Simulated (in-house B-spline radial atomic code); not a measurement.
# Fr⁺: excited configurations

Wanted: excitation energies of Fr⁺ as differences of total energies (ΔSCF).

The numbers are computed with in-house B-spline radial atomic code version 1 (scalar-relativistic (spin-free one-electron X2C) r2SCAN, spin-polarised, spherical fractional occupations, Fermi nucleus, basis-set limit), except any that are marked as measured or tabulated.

### 1 The atom as given

```
element       : francium (Z = 87)
charge        : +1
electrons     : 86
configuration : [Xe] 4f14 5d10 6s2 6p6
Hamiltonian   : scalar-relativistic (X2C)
nucleus       : Fermi, rms radius 5.695 fm
```

The outer shells:

[Xe] 4f14 5d10 6s2 6p6
```
[Xe] core
4f [↑↓][↑↓][↑↓][↑↓][↑↓][↑↓][↑↓]
5d [↑↓][↑↓][↑↓][↑↓][↑↓]
6s [↑↓]
6p [↑↓][↑↓][↑↓]
```

Where spins are not typed, each open shell is filled with up spins first.

### 2 The base configuration

The run's settings:

```ini
Z = 87
electrons = 86.0
configuration = [Xe] 4f14 5d10 6s2 6p6
hamiltonian = x2c
method = r2scan
spin_polarised = True
nucleus = fermi
rms_radius = 5.6951
mass_number = 223
atomic_mass = 223.019734241
speed_of_light = 137.035999084
```

Main fields of the result record, rounded:

```text
{
  "status": "converged",
  "scf [iteration, energy, orbital gradient]": [
    [1, -24265.0741483, 0.188],
    [2, -24265.0897446, 0.00272],
    [3, -24265.0898003, 0.00108],
    [4, -24265.0898029, 0.000536],
    [5, -24265.0898037, 2.39e-05],
    [6, -24265.0898038, 5.84e-06],
    [7, -24265.0898038, 2.02e-06],
    [8, -24265.0898038, 2.42e-07]
  ],
  "energy [hartree]": {"total": -24265.0898038, "kinetic": 28925.4792801, "nuclear": -61961.8636687, "coulomb": 9210.00460925, "xc": -438.710024437},
  "orbitals [hartree, bohr; up spins, the down spins are equal]": [
    ["name", "occ", "eps", "<r>", "<r^2>", "<1/r>", "r_max"],
    ["1s up", 1.0, -3712.4626, 0.013898, 0.00027649, 126.6, 0.0079071],
    ["2s up", 1.0, -680.27974, 0.061251, 0.0045158, 30.083, 0.052313],
    ["2p up", 3.0, -578.83884, 0.056434, 0.0039176, 22.993, 0.043471],
    ["3s up", 1.0, -168.48157, 0.15972, 0.029353, 10.709, 0.14838],
    ["3p up", 3.0, -139.61862, 0.16235, 0.030704, 8.8509, 0.14914],
    ["3d up", 5.0, -110.66488, 0.14838, 0.025762, 8.075, 0.12212],
    ["4s up", 1.0, -41.204725, 0.35004, 0.13842, 4.4791, 0.33219],
    ["4p up", 3.0, -31.654855, 0.37345, 0.15858, 3.8155, 0.35106],
    ["4d up", 5.0, -20.786462, 0.39138, 0.17658, 3.39, 0.35654],
    ["5s up", 1.0, -8.4398262, 0.75305, 0.6343, 1.8956, 0.70635],
    ["5p up", 3.0, -5.6051101, 0.84653, 0.80542, 1.6013, 0.78133],
    ["4f up", 7.0, -9.2354205, 0.39761, 0.18679, 3.0155, 0.31523],
    ["5d up", 5.0, -2.346493, 1.0357, 1.2265, 1.2731, 0.90732],
    ["6s up", 1.0, -1.2592714, 1.7782, 3.5492, 0.74296, 1.5913],
    ["6p up", 3.0, -0.65638045, 2.2244, 5.5896, 0.57523, 1.9304]
  ],
  "sum_r [bohr^k]": {"-1": 745.6318, "1": 49.53257, "2": 65.14479}
}
```

Wall time 0.75 s (1 thread, shared host).

Meta-GGA runs start from a PBE run whose iterations are not counted.

### 3 Run with [Xe] 4f14 5d9 6s2 6p6 7d1

The settings differ from step 2 so:

```diff
@@ -2,3 +2,3 @@
 electrons = 86.0
-configuration = [Xe] 4f14 5d10 6s2 6p6
+configuration = [Xe] 4f14 5d9 6s2 6p6 7d1
 hamiltonian = x2c
```

Results of the run:

```text
{
  "status": "converged",
  "scf [iteration, energy, orbital gradient]": [
    [1, -24262.6020992, 0.188],
    [2, -24262.6180539, 0.00278],
    [3, -24262.6181332, 0.00107],
    [4, -24262.6181393, 0.000529],
    [5, -24262.6181416, 3.77e-05],
    [6, -24262.6181417, 1.08e-05],
    [7, -24262.6181417, 2.04e-06],
    [8, -24262.6181417, 3.52e-07]
  ],
  "energy [hartree]": {"total": -24262.6181417, "kinetic": 28923.5684223, "nuclear": -61914.2476998, "coulomb": 9166.02137322, "xc": -437.960237384},
  "orbitals [hartree, bohr; first row names the columns]": [
    ["name", "occ", "eps", "<r>"],
    ["1s up", 1.0, -3713.0178, 0.013898],
    ["1s down", 1.0, -3713.0178, 0.013898],
    ["2s up", 1.0, -680.84982, 0.061251],
    ["2s down", 1.0, -680.84064, 0.061251],
    ["2p up", 3.0, -579.40842, 0.056434],
    ["2p down", 3.0, -579.40098, 0.056434],
    ["3s up", 1.0, -169.04013, 0.15972],
    ["3s down", 1.0, -169.03847, 0.15972],
    ["3p up", 3.0, -140.17733, 0.16235],
    ["3p down", 3.0, -140.17495, 0.16235],
    ["3d up", 5.0, -111.227, 0.14838],
    ["3d down", 5.0, -111.22117, 0.14838],
    ["4s up", 1.0, -41.755617, 0.35],
    ["4s down", 1.0, -41.748896, 0.35004],
    ["4p up", 3.0, -32.204163, 0.3734],
    ["4p down", 3.0, -32.198644, 0.37343],
    ["4d up", 5.0, -21.335653, 0.3913],
    ["4d down", 5.0, -21.328889, 0.39129],
    ["5s up", 1.0, -8.9685339, 0.75111],
    ["5s down", 1.0, -8.9290926, 0.75019],
    ["5p up", 3.0, -6.1178957, 0.84218],
    ["5p down", 3.0, -6.0717072, 0.8415],
    ["4f up", 7.0, -9.7840586, 0.39739],
    ["4f down", 7.0, -9.7757276, 0.39722],
    ["5d up", 5.0, -2.8213255, 1.0193],
    ["5d down", 4.0, -2.7749271, 1.0211],
    ["6s up", 1.0, -1.5912182, 1.7139],
    ["6s down", 1.0, -1.576193, 1.7221],
    ["6p up", 3.0, -0.92994496, 2.0838],
    ["6p down", 3.0, -0.9226971, 2.0905],
    ["7d up", 1.0, -0.11639787, 8.6999]
  ],
  "sum_r [bohr^k]": {"-1": 745.0858, "1": 56.07394, "2": 142.9036},
  "energy_minus_base [hartree]": 2.47166208
}
```

Wall time 0.58 s (1 thread, shared host).

energy_minus_base is the energy less that of the reference run.

### 4 [Xe] 4f14 5d10 6s2 6p5 7s1

The settings differ from step 3 so:

```diff
@@ -2,3 +2,3 @@
 electrons = 86.0
-configuration = [Xe] 4f14 5d9 6s2 6p6 7d1
+configuration = [Xe] 4f14 5d10 6s2 6p5 7s1
 hamiltonian = x2c
```

Results of the run:

```text
{
  "status": "converged",
  "scf [iteration, energy, orbital gradient]": [
    [1, -24264.6109414, 0.189],
    [2, -24264.6266652, 0.00275],
    [3, -24264.6267585, 0.00107],
    [4, -24264.6267658, 0.000536],
    [5, -24264.6267691, 0.000182],
    [6, -24264.6267694, 5.9e-05],
    [7, -24264.6267694, 2.11e-05],
    [8, -24264.6267694, 6.03e-06],
    [9, -24264.6267694, 8.9e-07],
    [10, -24264.6267694, 6.83e-08]
  ],
  "energy [hartree]": {"total": -24264.6267694, "kinetic": 28925.1128209, "nuclear": -61947.1715386, "coulomb": 9195.89940441, "xc": -438.467456154},
  "orbitals [hartree, bohr; first row names the columns]": [
    ["name", "occ", "eps", "<r>"],
    ["1s up", 1.0, -3712.6346, 0.013898],
    ["1s down", 1.0, -3712.6326, 0.013898],
    ["2s up", 1.0, -680.44964, 0.061251],
    ["2s down", 1.0, -680.44931, 0.061251],
    ["2p up", 3.0, -579.0092, 0.056434],
    ["2p down", 3.0, -579.00815, 0.056434],
    ["3s up", 1.0, -168.65058, 0.15972],
    ["3s down", 1.0, -168.64991, 0.15972],
    ["3p up", 3.0, -139.78774, 0.16235],
    ["3p down", 3.0, -139.78685, 0.16235],
    ["3d up", 5.0, -110.834, 0.14838],
    ["3d down", 5.0, -110.83309, 0.14838],
    ["4s up", 1.0, -41.373555, 0.35004],
    ["4s down", 1.0, -41.371749, 0.35004],
    ["4p up", 3.0, -31.823634, 0.37345],
    ["4p down", 3.0, -31.821789, 0.37344],
    ["4d up", 5.0, -20.955273, 0.39139],
    ["4d down", 5.0, -20.953168, 0.39137],
    ["5s up", 1.0, -8.6077202, 0.75293],
    ["5s down", 1.0, -8.6030558, 0.75311],
    ["5p up", 3.0, -5.7720636, 0.84648],
    ["5p down", 3.0, -5.7686081, 0.84635],
    ["4f up", 7.0, -9.404208, 0.39761],
    ["4f down", 7.0, -9.4019216, 0.39758],
    ["5d up", 5.0, -2.5130618, 1.0352],
    ["5d down", 5.0, -2.5064352, 1.0325],
    ["6s up", 1.0, -1.4151958, 1.7553],
    ["6s down", 1.0, -1.3812333, 1.7533],
    ["6p up", 3.0, -0.79157521, 2.1743],
    ["6p down", 2.0, -0.7541481, 2.1616],
    ["7s up", 1.0, -0.28662866, 4.4463]
  ],
  "sum_r [bohr^k]": {"-1": 745.464, "1": 51.41145, "2": 79.90882},
  "energy_minus_base [hartree]": 0.46303436
}
```

Wall time 0.65 s (1 thread, shared host).

### 5 Run with [Xe] 4f14 5d9 6s2 6p6 7f1

The settings differ from step 4 so:

```diff
@@ -2,3 +2,3 @@
 electrons = 86.0
-configuration = [Xe] 4f14 5d10 6s2 6p5 7s1
+configuration = [Xe] 4f14 5d9 6s2 6p6 7f1
 hamiltonian = x2c
```

Results of the run:

```text
{
  "status": "converged",
  "scf [iteration, energy, orbital gradient]": [
    [1, -24262.5271648, 0.188],
    [2, -24262.5433811, 0.00273],
    [3, -24262.5434195, 0.00108],
    [4, -24262.5434215, 0.000529],
    [5, -24262.5434232, 3.66e-05],
    [6, -24262.5434232, 8.65e-06],
    [7, -24262.5434232, 1.82e-06],
    [8, -24262.5434232, 6.37e-07]
  ],
  "energy [hartree]": {"total": -24262.5434232, "kinetic": 28923.5013011, "nuclear": -61909.2650323, "coulomb": 9161.14722088, "xc": -437.926912897},
  "orbitals [hartree, bohr; first row names the columns]": [
    ["name", "occ", "eps", "<r>"],
    ["1s up", 1.0, -3713.0752, 0.013898],
    ["1s down", 1.0, -3713.0751, 0.013898],
    ["2s up", 1.0, -680.90717, 0.061251],
    ["2s down", 1.0, -680.89811, 0.061251],
    ["2p up", 3.0, -579.46581, 0.056434],
    ["2p down", 3.0, -579.45846, 0.056434],
    ["3s up", 1.0, -169.09727, 0.15972],
    ["3s down", 1.0, -169.09556, 0.15972],
    ["3p up", 3.0, -140.23447, 0.16235],
    ["3p down", 3.0, -140.23205, 0.16235],
    ["3d up", 5.0, -111.28414, 0.14838],
    ["3d down", 5.0, -111.27833, 0.14838],
    ["4s up", 1.0, -41.812633, 0.35],
    ["4s down", 1.0, -41.805937, 0.35004],
    ["4p up", 3.0, -32.261179, 0.3734],
    ["4p down", 3.0, -32.25568, 0.37343],
    ["4d up", 5.0, -21.392657, 0.3913],
    ["4d down", 5.0, -21.385927, 0.39129],
    ["5s up", 1.0, -9.0252385, 0.75112],
    ["5s down", 1.0, -8.9859289, 0.75018],
    ["5p up", 3.0, -6.1746588, 0.84221],
    ["5p down", 3.0, -6.128469, 0.84149],
    ["4f up", 7.0, -9.8410334, 0.39739],
    ["4f down", 7.0, -9.8327283, 0.39722],
    ["5d up", 5.0, -2.8783319, 1.0194],
    ["5d down", 4.0, -2.8316708, 1.0211],
    ["6s up", 1.0, -1.6481258, 1.7123],
    ["6s down", 1.0, -1.6334373, 1.722],
    ["6p up", 3.0, -0.98504464, 2.0794],
    ["6p down", 3.0, -0.97974529, 2.0881],
    ["7f up", 1.0, -0.060510347, 16.724]
  ],
  "sum_r [bohr^k]": {"-1": 745.0286, "1": 64.07675, "2": 373.2259},
  "energy_minus_base [hartree]": 2.54638051
}
```

It took 1.2 s on 1 thread, shared host.

### 6 Configuration [Xe] 4f14 5d10 6s1 6p6 6f1

The settings differ from step 5 so:

```diff
@@ -2,3 +2,3 @@
 electrons = 86.0
-configuration = [Xe] 4f14 5d9 6s2 6p6 7f1
+configuration = [Xe] 4f14 5d10 6s1 6p6 6f1
 hamiltonian = x2c
```

Results of the run:

```text
{
  "status": "converged",
  "scf [iteration, energy, orbital gradient]": [
    [1, -24263.7421022, 0.188],
    [2, -24263.7581713, 0.00264],
    [3, -24263.7582619, 0.00114],
    [4, -24263.7582846, 0.00054],
    [5, -24263.7582853, 0.000182],
    [6, -24263.7582841, 8.36e-05],
    [7, -24263.7582846, 2.24e-05],
    [8, -24263.7582845, 1.01e-05],
    [9, -24263.7582845, 1.4e-06],
    [10, -24263.7582845, 4.79e-07]
  ],
  "energy [hartree]": {"total": -24263.7582845, "kinetic": 28923.435503, "nuclear": -61930.5924467, "coulomb": 9181.71483369, "xc": -438.316174498},
  "orbitals [hartree, bohr; first row names the columns]": [
    ["name", "occ", "eps", "<r>"],
    ["1s up", 1.0, -3712.8109, 0.013898],
    ["1s down", 1.0, -3712.8078, 0.013898],
    ["2s up", 1.0, -680.62058, 0.061251],
    ["2s down", 1.0, -680.6197, 0.061251],
    ["2p up", 3.0, -579.17974, 0.056434],
    ["2p down", 3.0, -579.17877, 0.056434],
    ["3s up", 1.0, -168.82092, 0.15972],
    ["3s down", 1.0, -168.81945, 0.15972],
    ["3p up", 3.0, -139.95798, 0.16235],
    ["3p down", 3.0, -139.95648, 0.16235],
    ["3d up", 5.0, -111.00416, 0.14838],
    ["3d down", 5.0, -111.00277, 0.14838],
    ["4s up", 1.0, -41.543815, 0.35004],
    ["4s down", 1.0, -41.540596, 0.35003],
    ["4p up", 3.0, -31.993795, 0.37345],
    ["4p down", 3.0, -31.990382, 0.37343],
    ["4d up", 5.0, -21.125343, 0.39138],
    ["4d down", 5.0, -21.121453, 0.39134],
    ["5s up", 1.0, -8.7757862, 0.75288],
    ["5s down", 1.0, -8.7693222, 0.7528],
    ["5p up", 3.0, -5.9396597, 0.84633],
    ["5p down", 3.0, -5.9329072, 0.8452],
    ["4f up", 7.0, -9.5742147, 0.39759],
    ["4f down", 7.0, -9.5702119, 0.39754],
    ["5d up", 5.0, -2.6786978, 1.0338],
    ["5d down", 5.0, -2.6623844, 1.0285],
    ["6s up", 1.0, -1.5642037, 1.7392],
    ["6p up", 3.0, -0.9225809, 2.1142],
    ["6p down", 3.0, -0.88593703, 2.154],
    ["6f up", 1.0, -0.082107791, 10.225]
  ],
  "sum_r [bohr^k]": {"-1": 745.2678, "1": 57.34673, "2": 178.7195},
  "energy_minus_base [hartree]": 1.33151921
}
```

Wall time 0.64 s (1 thread, shared host).

### 7 Configuration [Kr] 4d9 4f14 5s2 5p6 5d10 6s2 6p6 6d1

The settings differ from step 6 so:

```diff
@@ -2,3 +2,3 @@
 electrons = 86.0
-configuration = [Xe] 4f14 5d10 6s1 6p6 6f1
+configuration = [Kr] 4d9 4f14 5s2 5p6 5d10 6s2 6p6 6d1
 hamiltonian = x2c
```

Results of the run:

```text
{
  "status": "converged",
  "scf [iteration, energy, orbital gradient]": [
    [1, -24243.9854647, 0.188],
    [2, -24244.0009993, 0.00297],
    [3, -24244.0011475, 0.00104],
    [4, -24244.0011507, 0.000526],
    [5, -24244.0011516, 3.38e-05],
    [6, -24244.0011517, 1.3e-05],
    [7, -24244.0011517, 2.23e-06],
    [8, -24244.0011517, 5.21e-07]
  ],
  "energy [hartree]": {"total": -24244.0011517, "kinetic": 28905.5068716, "nuclear": -61845.7766492, "coulomb": 9132.84275397, "xc": -436.574128034},
  "orbitals [hartree, bohr; first row names the columns]": [
    ["name", "occ", "eps", "<r>"],
    ["1s up", 1.0, -3713.8235, 0.013898],
    ["1s down", 1.0, -3713.8232, 0.013898],
    ["2s up", 1.0, -681.66635, 0.061249],
    ["2s down", 1.0, -681.61098, 0.061247],
    ["2p up", 3.0, -580.2277, 0.056432],
    ["2p down", 3.0, -580.18282, 0.056429],
    ["3s up", 1.0, -169.71022, 0.15969],
    ["3s down", 1.0, -169.70151, 0.15968],
    ["3p up", 3.0, -140.84733, 0.16231],
    ["3p down", 3.0, -140.83448, 0.1623],
    ["3d up", 5.0, -111.92199, 0.14831],
    ["3d down", 5.0, -111.88622, 0.14832],
    ["4s up", 1.0, -42.287465, 0.34918],
    ["4s down", 1.0, -42.194593, 0.34919],
    ["4p up", 3.0, -32.704204, 0.37211],
    ["4p down", 3.0, -32.612875, 0.37219],
    ["4d up", 5.0, -21.812176, 0.38907],
    ["4d down", 4.0, -21.722895, 0.38926],
    ["4f up", 7.0, -10.244793, 0.39261],
    ["4f down", 7.0, -10.173632, 0.39287],
    ["5s up", 1.0, -9.0191546, 0.74353],
    ["5s down", 1.0, -8.999115, 0.74449],
    ["5p up", 3.0, -6.1138233, 0.83208],
    ["5p down", 3.0, -6.1014816, 0.83308],
    ["5d up", 5.0, -2.7542442, 1.0026],
    ["5d down", 5.0, -2.7471093, 1.0038],
    ["6s up", 1.0, -1.457916, 1.7123],
    ["6s down", 1.0, -1.4512398, 1.7078],
    ["6p up", 3.0, -0.80443465, 2.1118],
    ["6p down", 3.0, -0.78998923, 2.0899],
    ["6d up", 1.0, -0.2039579, 3.6699]
  ],
  "sum_r [bohr^k]": {"-1": 744.3023, "1": 51.40752, "2": 75.38275},
  "energy_minus_base [hartree]": 21.0886521
}
```

It took 0.58 s on 1 thread, shared host.

### 8 All configurations in order

| net move | configuration | 2|M_S|+1 | energy above the reference (eV) | largest <r> (bohr) |
| --- | --- | --- | --- | --- |
| 6p → 7s | [Xe] 4f14 5d10 6s2 6p5 7s1 | 3 | 12.600 | 4.45 |
| 6s → 6f | [Xe] 4f14 5d10 6s1 6p6 6f1 | 3 | 36.232 | 10.2 |
| 5d → 7d | [Xe] 4f14 5d9 6s2 6p6 7d1 | 3 | 67.257 | 8.70 |
| 5d → 7f | [Xe] 4f14 5d9 6s2 6p6 7f1 | 3 | 69.291 | 16.7 |
| 4d → 6d | [Kr] 4d9 4f14 5s2 5p6 5d10 6s2 6p6 6d1 | 3 | 573.85 | 3.67 |

The lowest of them is 6p → 7s at 12.600 eV and the highest 4d → 6d at 573.85 eV. 4 of them lie more than 60 % above minus the reference's highest level (17.861 eV), in the range where a state can decay by emitting an electron. The reference has 2|M_S|+1 = 1; 5 of the configurations differ from it in spin. These are spherical averages at the typed spins, not spectroscopic levels.
